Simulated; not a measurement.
# CoTe3Mo: one candidate of a structure search, part 3 of 3

Aim: relax a trial structure of CoTe3Mo and see where it ends.

DFT PBE, scalar-relativistic, plane waves, PAW. The steps go on from the part before.

### Step 5. Full relaxation

The end of the coarse run is made exact in the group found at a tolerance of 0.06 Å and reduced to its primitive cell.

Input file input.yaml:

```yaml
crystal:
  lattice:
    - [3.1874414494, 1.8402701789, 3.6798752451]
    - [-3.1874414494, 1.8402701789, 3.6798752451]
    - [0.0, -3.6805403577, 3.6798752451]
  atoms:
    - { symbol: Co, position: [0.5, 0.5, 0.5], spin: 1.1 }
    - { symbol: Te, position: [0.5, 0.5, 0.0] }
    - { symbol: Te, position: [0.0, 0.5, 0.5] }
    - { symbol: Te, position: [0.5, 0.0, 0.5] }
    - { symbol: Mo, position: [0.0, 0.0, 0.0], spin: -3.68 }
basis:
  ecutwfc: 420
kpoints:
  mp_grid: { grid: [12, 12, 12] }
hamiltonian:
  xc: pbe
scf:
  occupations: { method: gaussian, width: 0.1 }
output:
  forces: true
  stress: true
  eigenvalues: true
  populations: true
magnetization:
  spin_polarized: true
relax:
  adjacent_minimum: "off"
  f_tol: 0.01
  max_steps: 80
  cell: { stress_tol: 0.05 }
```

Started as:

```
> dft run input.yaml --threads 1 --pin off --max-ram 2560MiB --backend cpu --events-out ev --progress --plain --runs-dir out
```

The log of the run:

```text
Warning: RAYON_NUM_THREADS=1 ignored (pool sized by the plan → 1); use --threads N
Engine: dft, aarch64-unknown-linux-gnu
Pseudopotentials: kind: paw
Pseudopotential: Co, paw, valence charge 17, recommended cutoff 420 eV (normal), Co.paw
Pseudopotential: Te, paw, valence charge 16, recommended cutoff 420 eV (normal), Te.paw
Pseudopotential: Mo, paw, valence charge 14, recommended cutoff 420 eV (normal), Mo.paw
Functional definition: PBE
  parameter kappa = 0.804
  parameter beta = 0.06672455060314922
  exchange = pbe_x(kappa = kappa, mu = beta*pi^2/3)
  correlation = pbe_c(beta = beta)
Crystal: 5 atoms, lattice volume = 129.511 Å³
Basis set: ecut = 420 eV, 2539 PW (Γ), exchange–correlation on 72×72×72 points (8 copies of the dense FFT grid, shifted against one another)
Bands: 51, of which v1, the nominal top of the filled ones, is band 40 counted from 1 (39 counted from 0)
Symmetry: 12 space group operations
Space group: R-3m (ITA 166), of the structure as read, at distance tolerance 5.1e-5 Å
Magnetic group: BNS 166.97 (UNI 1327), of the structure as read, at distance tolerance 5.1e-5 Å
k-points: 189 of 1728
Non-local potential: Co, projectors of the file, l = 0: 3, l = 1: 2, l = 2: 3, l = 3: 1
Non-local potential: Te, projectors of the file, l = 0: 2, l = 1: 2, l = 2: 2, l = 3: 2
Non-local potential: Mo, projectors of the file, l = 0: 3, l = 1: 2, l = 2: 2, l = 3: 1
PAW form: soft (Blöchl's): semilocal exchange-correlation on the pseudo side does not see the compensation charge
PAW one-centre angular grid: Co, 590 points (default); XC on 64 Gauss nodes
PAW one-centre angular grid: Te, 590 points (default); XC on 64 Gauss nodes
PAW one-centre angular grid: Mo, 590 points (default); XC on 64 Gauss nodes
Initial density: superposition of atomic densities (chi_scale 0.1, normalization cell)
Starting moments: Σ|m| = 4.78 μB on 2 of 5 sites
Initial wavefunctions: pseudopotential atomic-orbital guess
Functional: x = pbe(κ = 0.804, μ = 0.2195149727645171), c = pbe(β = 0.06672455060314922)
SCF iter   1: F=—  HF=-31015.236643 eV  |F-HF|=—  |Δ(HF+E_count)|=         —  Δρ=2.53e-2 (↑2.53e-2 ↓2.20e-2)  dr2=4.18e0  dr2_m=8.41e-2  M=-2.388 μB ∫|m|=5.036 μB  β_m=0.30  ethr=3.10e-3  ⟨swp⟩=7.8  Hψ=78942  notcnv=0  defer=27
Mixer restart at iter 1: flushing history
preconditioner: auto → Kerker (q_TF=auto, 2.513 Å⁻¹)  [metal: Δε(μ)=0.001 eV  Ē_g=7.406 eV  σ=0.100 eV  W_gap=0.01  n_scr=26 (ndim 8)  ℏωp=18.7 eV  f_vac=0.002  D(μ)=5.22/eV (n_scr^D=50)]
spin=Collinear: Kerker preconditioning applied to the charge; magnetization (m = ρ↑ − ρ↓) channel mixes plain (no charge-response kernel on spin).
SCF iter   2: F=—  HF=-31016.762535 eV  |F-HF|=—  |Δ(HF+E_count)|=    1.53e0  Δρ=1.47e-2 (↑1.39e-2 ↓1.47e-2)  dr2=2.18e0  dr2_m=4.12e-2  M=-2.443 μB ∫|m|=5.079 μB  β_m=0.52  ethr=3.10e-3  ⟨swp⟩=2.0  Hψ=28603  notcnv=0  defer=1400
SCF iter   3: F=—  HF=-31017.772274 eV  |F-HF|=—  |Δ(HF+E_count)|=    1.01e0  Δρ=1.55e-2 (↑9.36e-3 ↓1.55e-2)  dr2=1.43e0  dr2_m=2.24e-2  M=-2.594 μB ∫|m|=5.128 μB  β_m=0.53  ethr=2.75e-3  ⟨swp⟩=2.5  Hψ=26206  notcnv=0  defer=1445
SCF iter   4: F=—  HF=-31017.536140 eV  |F-HF|=—  |Δ(HF+E_count)|=   2.36e-1  Δρ=1.23e-2 (↑1.23e-2 ↓7.43e-3)  dr2=2.25e-1  dr2_m=2.42e-2  M=-2.738 μB ∫|m|=5.214 μB  β_m=0.74  ethr=1.81e-3  ⟨swp⟩=3.0  Hψ=29728  notcnv=0  defer=1493
SCF iter   5: F=—  HF=-31017.785284 eV  |F-HF|=—  |Δ(HF+E_count)|=         —  Δρ=6.59e-3 (↑6.59e-3 ↓5.40e-3)  dr2=9.72e-2  dr2_m=4.88e-3  M=-2.794 μB ∫|m|=5.283 μB  β_m=0.74  ethr=2.85e-4  ⟨swp⟩=2.0  Hψ=39540  notcnv=0  defer=1486
Mixer restart at iter 5: flushing history
SCF iter   6: F=—  HF=-31017.843042 eV  |F-HF|=—  |Δ(HF+E_count)|=   5.78e-2  Δρ=6.29e-3 (↑6.29e-3 ↓4.36e-3)  dr2=7.75e-2  dr2_m=1.84e-3  M=-2.769 μB ∫|m|=5.313 μB  β_m=0.58  ethr=1.23e-4  ⟨swp⟩=2.0  Hψ=37636  notcnv=0  defer=1486
SCF iter   7: F=—  HF=-31017.815481 eV  |F-HF|=—  |Δ(HF+E_count)|=   2.76e-2  Δρ=3.00e-3 (↑7.73e-4 ↓3.00e-3)  dr2=9.08e-3  dr2_m=3.67e-3  M=-2.752 μB ∫|m|=5.349 μB  β_m=0.74  ethr=9.81e-5  ⟨swp⟩=2.0  Hψ=39482  notcnv=0  defer=1477
SCF iter   8: F=—  HF=-31017.819100 eV  |F-HF|=—  |Δ(HF+E_count)|=   3.62e-3  Δρ=2.59e-3 (↑7.64e-4 ↓2.59e-3)  dr2=5.18e-3  dr2_m=3.16e-3  M=-2.721 μB ∫|m|=5.392 μB  β_m=0.67  ethr=1.15e-5  ⟨swp⟩=2.0  Hψ=21877  notcnv=0  defer=1477
SCF iter   9: F=—  HF=-31017.819954 eV  |F-HF|=—  |Δ(HF+E_count)|=   8.54e-4  Δρ=7.53e-4 (↑7.53e-4 ↓4.69e-4)  dr2=4.66e-4  dr2_m=3.24e-4  M=-2.706 μB ∫|m|=5.412 μB  β_m=0.94  ethr=6.56e-6  ⟨swp⟩=2.0  Hψ=23095  notcnv=0  defer=1477
SCF iter  10: F=—  HF=-31017.820134 eV  |F-HF|=—  |Δ(HF+E_count)|=   1.80e-4  Δρ=1.83e-4 (↑1.51e-4 ↓1.83e-4)  dr2=4.16e-5  dr2_m=2.78e-5  M=-2.691 μB ∫|m|=5.440 μB  β_m=0.86  ethr=5.90e-7  ⟨swp⟩=2.0  Hψ=33985  notcnv=0  defer=1479
SCF iter  11: F=—  HF=-31017.820155 eV  |F-HF|=—  |Δ(HF+E_count)|=   2.07e-5  Δρ=6.07e-5 (↑6.07e-5 ↓3.70e-5)  dr2=7.78e-6  dr2_m=4.68e-7  M=-2.685 μB ∫|m|=5.450 μB  β_m=0.93  ethr=5.27e-8  ⟨swp⟩=2.0  Hψ=33625  notcnv=0  defer=1479
SCF iter  12: F=—  HF=-31017.820156 eV  |F-HF|=—  |Δ(HF+E_count)|=   7.81e-7  Δρ=1.03e-5 (↑6.23e-6 ↓1.03e-5)  dr2=3.91e-7  dr2_m=2.39e-8  M=-2.685 μB ∫|m|=5.449 μB  β_m=0.96  ethr=9.85e-9  ⟨swp⟩=2.0  Hψ=34074  notcnv=0  defer=1479
SCF iter  13: F=—  HF=-31017.820156 eV  |F-HF|=—  |Δ(HF+E_count)|=   2.68e-8  Δρ=1.22e-5 (↑6.13e-6 ↓1.22e-5)  dr2=3.55e-7  dr2_m=1.36e-8  M=-2.685 μB ∫|m|=5.449 μB  β_m=0.98  ethr=4.95e-10  ⟨swp⟩=3.0  Hψ=35978  notcnv=0  defer=1479
SCF iter  14: F=—  HF=-31017.820156 eV  |F-HF|=—  |Δ(HF+E_count)|=   3.90e-8  Δρ=7.33e-6 (↑1.86e-6 ↓7.33e-6)  dr2=9.55e-8  dr2_m=1.01e-8  M=-2.685 μB ∫|m|=5.449 μB  β_m=0.91  ethr=4.50e-10  ⟨swp⟩=2.0  Hψ=21227  notcnv=0  defer=1479
SCF iter  15: F=-31017.820156 eV  HF=-31017.820156 eV  |F-HF|=9.46e-9  |Δ(HF+E_count)|=   1.91e-9  Δρ=1.66e-6 (↑1.01e-6 ↓1.66e-6)  dr2=1.25e-8  dr2_m=2.28e-10  M=-2.685 μB ∫|m|=5.449 μB  ethr=1.21e-10  ⟨swp⟩=10.5  Hψ=82597  notcnv=0
SCF 1 converged in 15 iterations: F = -31017.820156 eV  dr2 = 1.25e-8
relax step   1: F+E_penalty+E_count = -31017.82015581 eV  Δ(F+E_penalty+E_count) = +0.000e0 eV  max|allowed force component| = 5.191e-29 eV/Å  Δτ_max = 0.0000 Å  P = +0.067 GPa  Ω = 129.511 Å³  (15 SCF iters, dr2 threshold 1.00e-7 eV, accepted)
[... 17 lines left out ...]
relax step   2: F+E_penalty+E_count = -31017.82025211 eV  Δ(F+E_penalty+E_count) = -9.629e-5 eV  max|allowed force component| = 4.894e-29 eV/Å  Δτ_max = 0.0000 Å  P = +0.015 GPa  Ω = 129.718 Å³  energy of the carried Pulay correction = -4.848e-5 eV  (8 SCF iters, dr2 threshold 4.96e-8 eV, accepted)
[... 16 lines left out ...]
relax step   3: F+E_penalty+E_count = -31017.82029211 eV  Δ(F+E_penalty+E_count) = -4.000e-5 eV  max|allowed force component| = 2.167e-28 eV/Å  Δτ_max = 0.0000 Å  P = +0.018 GPa  Ω = 129.865 Å³  energy of the carried Pulay correction = -7.977e-5 eV  (10 SCF iters, dr2 threshold 1.29e-8 eV, accepted)
[... 14 lines left out ...]
relax step   4: F+E_penalty+E_count = -31017.82037294 eV  Δ(F+E_penalty+E_count) = -8.083e-5 eV  max|allowed force component| = 1.290e-27 eV/Å  Δτ_max = 0.0000 Å  P = +0.019 GPa  Ω = 129.865 Å³  stress off target by 2.84e-2 GPa  SCF on the basis re-selected at this cell (its energy is not comparable with the rows above)  (9 SCF iters)
basis re-selected at this cell: Δ(F+E_penalty+E_count) = -8.083e-5 eV, ΔP = +0.000 GPa vs the last step (what re-selecting the basis moved, of the pressure what is left beyond the Pulay correction that the steps carried, after the strain that the cell walked since its last selection, with what the two solves' SCF thresholds leave and, on support functions, any second-order correction that the steps lacked; it is no measure of the basis error at this ecutwfc). This SCF's stress stands 2.84e-2 GPa from its target on what of the cell is left free (relax.cell.stress_tol is 5.00e-2 GPa) and its largest allowed force component is 1.29e-27 eV/Å (relax.f_tol is 1.00e-2 eV/Å): within both
SCF converged after 9 iterations
Magnetization: -2.6731 μB (38.1634 up, 40.8366 down)
Absolute magnetization: 5.4809 μB (∫|ρ↑−ρ↓|, with the PAW one-centre terms)
Spin contamination: 1.3016 ħ² per cell (⟨S²⟩ above its minimum at these occupations)
Per-site moments (μB) at R_I (Å): [(1.0445342668675315, 1.0754079719625484), (0.056457796608328316, 1.0754079719625484), (0.05645779660832845, 1.0754079719625484), (0.05645779660832812, 1.0754079719625484), (-3.364545196874917, 1.3136317072793782)]
Free energy (F): -31017.820373 eV
Harris-Foulkes:  -31017.820373 eV  (|F-HF|=2.91e-11)
Internal energy: -31017.801488 eV  (E = F + TS)
E sigma→0 (E₀):  -31017.810930 eV
Entropy (-TS):   -0.018885 eV (-3.777 meV/atom)
Fermi energy:    11.265635 eV
--- Per-component energies (eV) ---
  E_band       = -1237.751750
  E_kinetic    = 1436.279990
  E_local      = -9219.283543  (includes V_loc(G=0)·N_el)
  E_nonlocal   = -317.186180
  E_hartree    = 4695.817228
  E_xc         = -711.686310
  E_vxc        = -741.630862  (∫ρ·V_xc dr)
  E_paw        = -18712.880570  (= ΣΔE_a)
  E_vpaw       = -1787.565347  (= ΣTr[D̂ρ^β])
  E_aug_tail   = -0.000374  (compensation charges beyond the density's cutoff)
  E_ewald      = -8188.861729
  E_smearing   = -0.018885  (= −TS)
  E_closure    = -0.000000  (closes the sum)
  Σ components = -31017.820373   (vs F -31017.820373, Δ=0.00e0)
--- Forces (eV/Å), atoms counted from 1 ---
  atom   1  Co     0.00000000     0.00000000    -0.00000000
  atom   2  Te     0.00000000     0.00000000     0.00000000
  atom   3  Te     0.00000000     0.00000000    -0.00000000
  atom   4  Te    -0.00000000    -0.00000000     0.00000000
  atom   5  Mo     0.00000000     0.00000000     0.00000000
  max |Σ_I F_I| component: 1.63e-27 eV/Å
--- Stress (GPa, compression-positive) ---
        0.028427      -0.000000      -0.000000
       -0.000000       0.028427      -0.000000
       -0.000000      -0.000000      -0.001231
  P = ⅓ Tr σ = 0.0185 GPa (0.185 kbar)
--- Band table (eV; the first three rows and the last of 378) ---
  k-point 0 ↑: bands = ["-83.7871", "-48.3886", "-47.1306", "-47.1306", "-47.1123", "-26.2586", "-26.2477", "-26.2477", "-26.2043", "-26.2043", "-26.1783", "-26.1698", "-26.1488", "-26.1488", "-26.0973", "-26.0973", "-26.0965", "-26.0880", "-26.0748", "-26.0748", "-22.4696", "-22.4696", "-22.1259", "-2.5077", "0.6027", "0.6027", "4.7281", "6.4420", "6.4420", "8.8719", "9.0032", "9.0032", "9.2175", "9.4898", "9.4898", "9.6405", "9.6405", "11.4569", "11.8748", "12.1213", "12.1213", "12.2156", "12.2561", "12.2561", "13.0811", "13.0811", "13.1352", "17.0804", "17.3430", "17.3430", "18.0513"]
[... 3 lines left out ...]
--- Relaxed structure (3 steps of the walk, 3 accepted, 1 SCFs on fresh bases) ---
  F+E_penalty+E_count = -31017.82037294 eV   max|allowed force component| = 1.290e-27 eV/Å   (the final SCF, on the basis selected at the relaxed cell)
  cell:  # Å, volume = 129.8654 Å³
    - [3.1845617146166747, 1.8386075632016559, 3.6966092553330547]
    - [-3.1845617146166747, 1.8386075632016559, 3.6966092553330547]
    - [2.3348071314962722e-34, -3.677215126353084, 3.6966092553580365]
  atoms:
    - { symbol: Co, position: [0.5000000000000001, 0.5000000000000001, 0.5000000000000002] }
    - { symbol: Te, position: [0.5000000000000001, 0.5000000000000001, 0.0] }
    - { symbol: Te, position: [0.0, 0.5, 0.5000000000000001] }
    - { symbol: Te, position: [0.5, 0.0, 0.5000000000000001] }
    - { symbol: Mo, position: [-7.875880703215717e-36, -8.379401048855944e-36, -7.895983251739107e-36] }
--- Löwdin populations: 5 sites ---
  site symbol       q [e]    m [muB]
     0     Co     16.6810     1.0369
     1     Te     16.0496     0.1239
     2     Te     16.0496     0.1239
     3     Te     16.0496     0.1239
     4     Mo     13.7175    -4.0359
  spilling = 0.005729 (of n_electrons = 79.000000)
```

Run time: 14 min. Hardware: 1 thread of Arm Neoverse V1, shared host; peak memory 1.6 GiB.

Step by step:

| step | energy from step 1 (eV/cell) | largest force component (eV/Å) | pressure (GPa) | volume (Å³) |
| --- | --- | --- | --- | --- |
| 1 | 0.0000 | 0.0000 | 0.07 | 129.51 |
| 2 | -0.0001 | 0.0000 | 0.02 | 129.72 |
| 3 | -0.0001 | 0.0000 | 0.02 | 129.87 |
| 4 | -0.0002 | 0.0000 | 0.02 | 129.87 |

Step 1 is the start. Step 4 repeats the geometry before it on a plane-wave basis chosen anew for that cell, so its energy need not be comparable with the rows above.

Lengths and angles in the start's conventional setting:

|  | before | after | change |
| --- | --- | --- | --- |
| a (Å) | 6.375 | 6.369 | -0.1 % |
| b (Å) | 6.375 | 6.369 | -0.1 % |
| c (Å) | 11.040 | 11.090 | +0.5 % |
| volume (Å³/atom) | 25.90 | 25.97 | +0.3 % |
| shortest distance (Å) | 2.602 | 2.607 | +0.2 % |
| space group (0.01 Å) | R-3m | R-3m | same |

The run keeps the 12 symmetry operations of the start, so it could not have lowered the symmetry.

Site by site:

| atom | moment in the atom's sphere (μB) | Löwdin electrons |
| --- | --- | --- |
| Co1 | 1.04 | 16.68 |
| Te2 | 0.06 | 16.05 |
| Te3 | 0.06 | 16.05 |
| Te4 | 0.06 | 16.05 |
| Mo5 | -3.36 | 13.72 |

The Löwdin counts miss 0.45 of the 79 electrons, which the atomic orbitals do not span, so they are no charges.

### Step 6. Outcome

What follows sums up all 3 parts. Changes of volume or cell count from the first structure of part 1.

| quantity | value |
| --- | --- |
| symmetry at the end (tolerance 0.05 Å) | space group R-3m (No. 166) |
| conventional cell | a = 6.369 Å, b = 6.369 Å, c = 11.090 Å, α = 90.00°, β = 90.00°, γ = 120.00° |
| volume | 25.97 Å³/atom |
| energy over the elements | +0.85 eV/atom |
| gap on the mesh | none (metal) |
| total moment | -2.67 μB/cell |

In words: The space group R-3m (No. 166) is kept, and the volume per atom shrinks by 16.7 % from the first guess. With a positive formation energy it can't be a ground state. No finished test with a distortion of lower symmetry is shown, so the end may be a saddle point. Spin-orbit coupling is left out for Te. Other magnetic orders were not searched.
